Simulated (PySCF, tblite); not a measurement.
# C₅H₁₁BSi: geometry, infrared bands and NMR shifts

Aim: predict the infrared bands and NMR shifts of C₅H₁₁BSi (`CCB(C)C#C[SiH3]`).

Computed with tblite 0.8.0 and PySCF 2.14.0, with density-fitted response routines of our own, on a single molecule in the gas phase. Atoms are numbered from 0 throughout.

### Step 1. Starting geometry

18 atoms, charge 0, multiplicity 1; geometry from: force field or distance geometry start.

Bonds of the start (Å): C0–C1 1.52, C1–B2 1.61, B2–C3 1.59, B2–C4 1.53, C4–C5 1.20, C5–Si6 1.82, C0–H7 1.11, C0–H8 1.11, C0–H9 1.12, C1–H10 1.12, C1–H11 1.11, C3–H12 1.13, C3–H13 1.12, C3–H14 1.10, Si6–H15 1.46, Si6–H16 1.48, Si6–H17 1.46.

### Step 2. Optimising the geometry with GFN2-xTB

Job settings and geometry (Å):

```
{"job": {"kind": "relax", "xc": "GFN2-xTB", "basis": "xTB"}, "charge": 0, "multiplicity": 1}
C     -1.271900     2.047400    -0.646200
C     -1.583500     0.935800     0.337900
B     -0.850000    -0.435300    -0.071000
C     -1.728600    -1.709200    -0.434600
C      0.674100    -0.513200    -0.101000
C      1.873200    -0.571900    -0.138500
Si     3.691000    -0.656300    -0.181400
H     -0.184300     2.269400    -0.673400
H     -1.627200     1.768600    -1.661100
H     -1.814200     2.972800    -0.325800
H     -1.229400     1.225800     1.356700
H     -2.680500     0.766800     0.394900
H     -2.356200    -1.991000     0.459500
H     -1.063000    -2.570800    -0.688600
H     -2.390200    -1.482100    -1.287600
H      4.105000    -1.677200    -1.140000
H      4.194200    -1.016600     1.159500
H      4.232800     0.643400    -0.571000
```

Run with:

```
> OMP_NUM_THREADS=1 python probes_run.py task.json out
```

The driver reads the jobs from task.json and runs them one after another.

The program printed:

```text
step      E/eV     max force
  0    -522.28548    2.084
  1    -522.35327    3.023
  2    -522.41276    0.942
  3    -522.43401    0.280
  4    -522.44035    0.146
  5    -522.44219    0.125
  6    -522.44335    0.104
  7    -522.44431    0.070
  8    -522.44516    0.081
  9    -522.44565    0.062
 10    -522.44586    0.031
 11    -522.44598    0.029
 12    -522.44610    0.030
 13    -522.44620    0.026
 14    -522.44627    0.016
 15    -522.44633    0.020
 16    -522.44642    0.033
 17    -522.44655    0.044
 18    -522.44667    0.038
 19    -522.44677    0.021
 20    -522.44686    0.023
 21    -522.44696    0.031
 22    -522.44706    0.035
 23    -522.44716    0.025
 24    -522.44724    0.023
 25    -522.44734    0.024
 26    -522.44746    0.038
 27    -522.44756    0.033
 28    -522.44763    0.020
 29    -522.44768    0.017
 30    -522.44774    0.024
 31    -522.44781    0.030
 32    -522.44787    0.021
 33    -522.44790    0.013
 34    -522.44792    0.012
 35    -522.44796    0.024
 36    -522.44803    0.034
 37    -522.44812    0.030
 38    -522.44819    0.021
 39    -522.44824    0.017
 40    -522.44830    0.024
 41    -522.44838    0.031
 42    -522.44846    0.024
 43    -522.44853    0.023
 44    -522.44862    0.024
 45    -522.44873    0.045
 46    -522.44891    0.058
 47    -522.44912    0.050
 48    -522.44928    0.028
 49    -522.44941    0.029
 50    -522.44955    0.039
 51    -522.44973    0.052
 52    -522.44993    0.043
 53    -522.45011    0.040
 54    -522.45026    0.035
 55    -522.45041    0.043
 56    -522.45056    0.039
 57    -522.45066    0.028
 58    -522.45074    0.031
 59    -522.45083    0.030
 60    -522.45095    0.038
 61    -522.45108    0.037
 62    -522.45118    0.025
 63    -522.45128    0.028
 64    -522.45141    0.032
 65    -522.45160    0.040
 66    -522.45180    0.036
 67    -522.45203    0.046
 68    -522.45227    0.053
 69    -522.45262    0.058
 70    -522.45304    0.061
 71    -522.45343    0.044
 72    -522.45371    0.040
 73    -522.45394    0.033
 74    -522.45417    0.047
 75    -522.45434    0.045
 76    -522.45455    0.043
 77    -522.45473    0.039
 78    -522.45496    0.036
 79    -522.45516    0.034
 80    -522.45545    0.044
 81    -522.45578    0.050
 82    -522.45620    0.050
 83    -522.45668    0.051
 84    -522.45689    0.105
 85    -522.45740    0.080
 86    -522.45802    0.045
 87    -522.45848    0.038
 88    -522.45902    0.036
 89    -522.45936    0.064
 90    -522.45974    0.061
 91    -522.46012    0.049
 92    -522.46037    0.034
 93    -522.46050    0.026
 94    -522.46063    0.025
 95    -522.46079    0.025
 96    -522.46102    0.034
 97    -522.46121    0.033
 98    -522.46138    0.034
 99    -522.46152    0.032
100    -522.46169    0.036
101    -522.46192    0.051
102    -522.46231    0.056
103    -522.46288    0.059
104    -522.46380    0.087
105    -522.46394    0.213
106    -522.46460    0.050
107    -522.46501    0.047
108    -522.46553    0.300
109    -522.46637    0.144
110    -522.46736    0.116
111    -522.46787    0.081
112    -522.46831    0.065
113    -522.46854    0.043
114    -522.46890    0.061
115    -522.46930    0.075
116    -522.46951    0.042
117    -522.46975    0.030
118    -522.46997    0.037
119    -522.47028    0.033
120    -522.47052    0.029
121    -522.47077    0.036
122    -522.47097    0.040
123    -522.47116    0.041
124    -522.47137    0.030
125    -522.47158    0.035
126    -522.47179    0.037
127    -522.47202    0.040
128    -522.47228    0.044
129    -522.47257    0.049
130    -522.47283    0.033
131    -522.47298    0.029
132    -522.47307    0.028
133    -522.47320    0.026
134    -522.47337    0.037
135    -522.47356    0.030
136    -522.47373    0.033
137    -522.47387    0.031
138    -522.47400    0.024
139    -522.47412    0.027
140    -522.47426    0.026
141    -522.47444    0.034
142    -522.47465    0.038
143    -522.47496    0.056
144    -522.47527    0.054
145    -522.47553    0.041
146    -522.47573    0.037
147    -522.47589    0.040
148    -522.47612    0.041
149    -522.47637    0.038
150    -522.47667    0.036
151    -522.47681    0.032
152    -522.47713    0.031
153    -522.47746    0.037
154    -522.47781    0.041
155    -522.47803    0.038
156    -522.47808    0.083
157    -522.47835    0.031
158    -522.47849    0.022
159    -522.47873    0.021
160    -522.47885    0.028
161    -522.47897    0.042
162    -522.47908    0.027
163    -522.47919    0.019
164    -522.47930    0.020
165    -522.47941    0.020
166    -522.47943    0.044
167    -522.47953    0.022
168    -522.47957    0.017
169    -522.47965    0.012
170    -522.47968    0.014
171    -522.47970    0.013
172    -522.47972    0.011
173    -522.47973    0.008
```

The steps of the relaxation: (not every step is listed)

| step | energy from step 0 (eV) | largest force (eV/Å) |
| --- | --- | --- |
| 0 | 0.0000 | 2.0839 |
| 1 | -0.0678 | 3.0234 |
| 2 | -0.1273 | 0.9418 |
| 3 | -0.1485 | 0.2799 |
| 4 | -0.1549 | 0.1458 |
| 5 | -0.1567 | 0.1246 |
| 6 | -0.1579 | 0.1042 |
| 7 | -0.1588 | 0.0705 |
| 8 | -0.1597 | 0.0807 |
| 24 | -0.1618 | 0.0231 |
| 40 | -0.1628 | 0.0237 |
| 56 | -0.1651 | 0.0388 |
| 72 | -0.1682 | 0.0396 |
| 88 | -0.1735 | 0.0360 |
| 104 | -0.1783 | 0.0874 |
| 120 | -0.1850 | 0.0294 |
| 136 | -0.1883 | 0.0331 |
| 152 | -0.1916 | 0.0311 |
| 168 | -0.1941 | 0.0169 |
| 169 | -0.1942 | 0.0121 |
| 170 | -0.1942 | 0.0136 |
| 171 | -0.1942 | 0.0128 |
| 172 | -0.1942 | 0.0112 |
| 173 | -0.1943 | 0.0082 |

Distances of close pairs at the start and the end, largest changes first:

| bond | before (Å) | after (Å) | change (Å) |
| --- | --- | --- | --- |
| C3–H12 | 1.128 | 1.087 | -0.041 |
| C0–H9 | 1.119 | 1.089 | -0.030 |
| C3–H13 | 1.118 | 1.089 | -0.029 |
| C5–Si6 | 1.820 | 1.846 | +0.026 |
| C1–B2 | 1.608 | 1.584 | -0.024 |
| C0–H8 | 1.111 | 1.088 | -0.023 |
| C0–H7 | 1.110 | 1.088 | -0.022 |
| C1–H10 | 1.117 | 1.096 | -0.021 |

The end geometry stands in the next job.

### Step 3. Infrared spectrum with GFN2-xTB

Job settings and geometry (Å):

```
{"job": {"kind": "ir", "xc": "GFN2-xTB", "basis": "xTB"}, "charge": 0, "multiplicity": 1}
C     -0.926748     2.161903    -0.227826
C     -1.750544     0.885546    -0.051639
B     -0.957365    -0.482823    -0.138267
C     -1.730854    -1.859855    -0.090170
C      0.542527    -0.497829    -0.271814
C      1.753822    -0.515900    -0.367385
Si     3.594879    -0.558561    -0.497431
H     -0.140288     2.214939     0.521989
H     -0.455516     2.180087    -1.208232
H     -1.552742     3.048353    -0.132089
H     -2.253647     0.925239     0.920962
H     -2.561176     0.881125    -0.787811
H     -2.761486    -1.771014     0.245048
H     -1.228227    -2.591071     0.540451
H     -1.751961    -2.293986    -1.090573
H      3.967058    -1.586771    -1.474278
H      4.127045    -0.889797     0.827960
H      4.076465     0.756734    -0.930496
```

The program printed:

```text
mode    cm-1     km/mol
  1      10.3      0.01
  2      32.1      0.08
  3      57.3      0.30
  4      74.6      1.89
  5      93.6      0.71
  6     163.4      0.95
  7     201.1      0.27
  8     210.3      0.50
  9     260.7      0.03
 10     332.3      2.63
 11     396.0      1.94
 12     466.1      3.61
 13     492.9      2.19
 14     533.7     85.68
 15     540.4     83.37
 16     657.7     11.42
 17     750.8     73.03
 18     784.7    177.89
 19     790.8    176.00
 20     795.9    491.07
 21     816.6    151.60
 22     887.1     18.56
 23     973.1     19.56
 24    1011.1     34.12
 25    1054.6     53.02
 26    1116.2     67.00
 27    1204.7    276.32
 28    1234.1      4.09
 29    1311.3     16.37
 30    1382.8     21.23
 31    1419.0      0.01
 32    1459.8      8.76
 33    1483.2      1.34
 34    1492.5      2.46
 35    1509.2      2.24
 36    1511.2      3.43
 37    2225.6      7.28
 38    2233.8    438.53
 39    2235.1    428.74
 40    2249.6    149.63
 41    2925.7     36.60
 42    2951.9     32.16
 43    2995.5     24.92
 44    3009.5     65.10
 45    3024.4     30.40
 46    3029.9     50.92
 47    3035.4     38.30
 48    3036.9     29.87
```

Which atoms move in the most intense modes:

| cm⁻¹ | km/mol | atoms |
| --- | --- | --- |
| 785 | 177.9 | H16 55 %, H15 34 % |
| 791 | 176.0 | H17 51 %, H15 23 %, H16 19 % |
| 796 | 491.1 | H15 30 %, H17 30 %, H16 14 %, Si6 14 % |
| 817 | 151.6 | H14 26 %, B2 21 %, H13 15 %, C3 13 % |
| 1205 | 276.3 | B2 62 %, C5 11 % |
| 2234 | 438.5 | H15 65 %, H17 27 % |
| 2235 | 428.7 | H16 63 %, H17 29 % |
| 2250 | 149.6 | H17 39 %, H16 30 %, H15 29 % |

### Step 4. Shielding tensors: PBE0/pcSseg-1

Same as in step 3 but for these lines:

```diff
@@ -1,2 +1,2 @@
-{"job": {"kind": "ir", "xc": "GFN2-xTB", "basis": "xTB"}, "charge": 0, "multiplicity": 1}
+{"job": {"kind": "nmr", "xc": "PBE0", "basis": "pcSseg-1"}, "charge": 0, "multiplicity": 1}
 C     -0.926748     2.161903    -0.227826
```

Level: GIAO PBE0/pcSseg-1 NMR shielding, non-relativistic, gas phase.

The program printed:

```text
coarse grid: 14960 points
cycle   1  E = -510.9008722066  dE =  4.215e-01  |g| = 5.053e-01  |ddm| = 3.707e+00
cycle   2  E = -510.8812396160  dE =  1.963e-02  |g| = 5.695e-01  |ddm| = 1.104e+00
cycle   3  E = -510.9639962115  dE = -8.276e-02  |g| = 1.625e-01  |ddm| = 6.228e-01
cycle   4  E = -510.9705961239  dE = -6.600e-03  |g| = 3.612e-02  |ddm| = 1.298e-01
cycle   5  E = -510.9709199657  dE = -3.238e-04  |g| = 5.611e-03  |ddm| = 3.146e-02
cycle   6  E = -510.9709264652  dE = -6.500e-06  |g| = 2.222e-03  |ddm| = 6.982e-03
final grid: 138272 points
cycle   7  E = -511.0107751872  dE = -3.238e-05  |g| = 7.762e-03  |ddm| = 3.100e-02
cycle   8  E = -511.0107711826  dE =  4.005e-06  |g| = 8.763e-03  |ddm| = 1.429e-02
cycle   9  E = -511.0107907244  dE = -1.954e-05  |g| = 9.310e-04  |ddm| = 7.530e-03
cycle  10  E = -511.0107908873  dE = -1.629e-07  |g| = 4.790e-04  |ddm| = 9.718e-04
cycle  11  E = -511.0107909458  dE = -5.850e-08  |g| = 8.766e-05  |ddm| = 3.731e-04
cycle  12  E = -511.0107909478  dE = -1.966e-09  |g| = 1.899e-05  |ddm| = 9.864e-05
cycle  13  E = -511.0107909479  dE = -8.924e-11  |g| = 3.174e-06  |ddm| = 2.092e-05
converged SCF energy = -511.0107909479

GIAO shielding tensors (ppm)
atom      isotropic    diamagn.    paramagn.     s11        s22        s33       span
  0 C      173.844     247.411     -73.567    163.880    173.910    183.741     19.862
  1 C      159.220     253.195     -93.975    131.185    171.286    175.189     44.004
  2 B       25.677     191.312    -165.635    -54.887     14.536    117.381    172.269
  3 C      170.266     252.866     -82.600    144.587    178.861    187.350     42.764
  4 C       58.520     261.804    -203.284    -60.318    -40.879    276.757    337.075
  5 C       48.424     266.845    -218.421    -19.367     11.947    152.691    172.058
  6 Si     448.690     882.398    -433.708    438.718    445.617    461.734     23.016
  7 H       30.284      32.114      -1.829     26.372     29.145     35.337      8.965
  8 H       30.470      31.500      -1.030     26.896     28.846     35.668      8.771
  9 H       30.614      28.815       1.799     25.366     28.707     37.769     12.404
 10 H       30.416      31.461      -1.045     25.525     30.287     35.436      9.911
 11 H       30.214      30.868      -0.654     25.391     30.354     34.897      9.506
 12 H       30.588      30.119       0.469     26.868     30.137     34.759      7.891
 13 H       30.632      30.794      -0.162     26.529     29.784     35.584      9.056
 14 H       31.062      29.647       1.415     27.348     29.226     36.612      9.264
 15 H       27.317      28.595      -1.278     23.913     25.803     32.235      8.322
 16 H       27.302      29.063      -1.761     24.119     25.753     32.034      7.915
 17 H       27.309      29.183      -1.874     23.697     26.115     32.116      8.419
```

It took 81 s on 1 thread of Intel Xeon at 2.50GHz, shared host; peak memory 0.82 GiB.

The references, computed at this level on geometries of the same kind, shield at (ppm): ¹H TMS 31.72, ¹³C TMS 186.9, ²⁹Si TMS 349.2, ¹¹B BF3·OEt2 100.1. Their shielding less the atom's gives the shift. The references are single molecules in the gas phase. Atoms listed in one row are averaged.

| atoms | environment | σ (ppm) | δ (ppm) | δ scaled to CDCl3 |
| --- | --- | --- | --- | --- |
| C5 | alkyne carbon | 48.4 | 138.5 | 133.3 |
| C4 | alkyne carbon | 58.5 | 128.4 | 123.4 |
| C1 | sp3 CH2 bonded to B | 159.2 | 27.7 | 25.1 |
| C3 | methyl carbon bonded to B | 170.3 | 16.7 | 14.3 |
| C0 | methyl carbon | 173.8 | 13.1 | 10.9 |
| H15, H16, H17 | hydrogen on a silicon bonded to C | 27.31 | 4.41 | – |
| H10, H11 | hydrogen on an sp3 CH2 bonded to B | 30.31 | 1.40 | 1.43 |
| H7, H8, H9 | hydrogen on a methyl carbon | 30.46 | 1.26 | 1.29 |
| H12, H13, H14 | hydrogen on a methyl carbon bonded to B | 30.76 | 0.96 | 1.01 |
| B2 | boron bonded to 3 C | 25.7 | 74.4 | – |
| Si6 | silicon bonded to C, 3 H | 448.7 | -99.5 | – |

The scaled column applies a straight-line fit of computed shieldings to shifts measured in CDCl3 (root-mean-square error 0.16 ppm for H, 1.9 ppm for C).

Charges from the same density, by scheme (e):

| atoms | Mulliken | IAO | Hirshfeld | ESP fit |
| --- | --- | --- | --- | --- |
| C0 | -0.26 | -0.41 | -0.12 | -0.30 |
| C1 | -0.51 | -0.39 | -0.13 | 0.01 |
| B2 | 0.51 | 0.29 | 0.21 | 0.61 |
| C3 | -0.51 | -0.57 | -0.19 | -0.76 |
| C4 | -0.12 | -0.11 | -0.09 | -0.33 |
| C5 | -0.39 | -0.31 | -0.14 | -0.15 |
| Si6 | 0.52 | 0.63 | 0.34 | 0.43 |

Mayer bond orders: C0–C1 1.07, C1–B2 0.97, B2–C3 1.03, B2–C4 1.04, C4–C5 2.45, C5–Si6 0.97.

### Step 5. Results

```
                                                              quantity                               value
                             strongest single infrared mode (GFN2-xTB)                796 cm⁻¹, 491 km/mol
                                          zero-point energy (GFN2-xTB)                       86.4 kcal/mol
                                ¹³C shifts against TMS (PBE0/pcSseg-1)  138.5, 128.4, 27.7, 16.7, 13.1 ppm
¹H shifts against TMS (PBE0/pcSseg-1, means over atoms taken as alike)          4.41, 1.40, 1.26, 0.96 ppm
                           ¹¹B shifts against BF3·OEt2 (PBE0/pcSseg-1)                            74.4 ppm
                               ²⁹Si shifts against TMS (PBE0/pcSseg-1)                           -99.5 ppm
```

Over 173 steps the energy fell by 0.194 eV; of the close pairs, C3–H12 changed most, 1.128 to 1.087 Å. No mode is imaginary among the 48: a minimum at this level. The strongest single mode, at 796 cm⁻¹, is carried by H15, H17, H16, Si6. Unscaled tight-binding wavenumbers are off by several per cent, some by more. Its intensities can rank the bands wrongly. At PBE0/pcSseg-1: The widest tensor belongs to C4: span 337 ppm, with a paramagnetic part of -203 ppm.
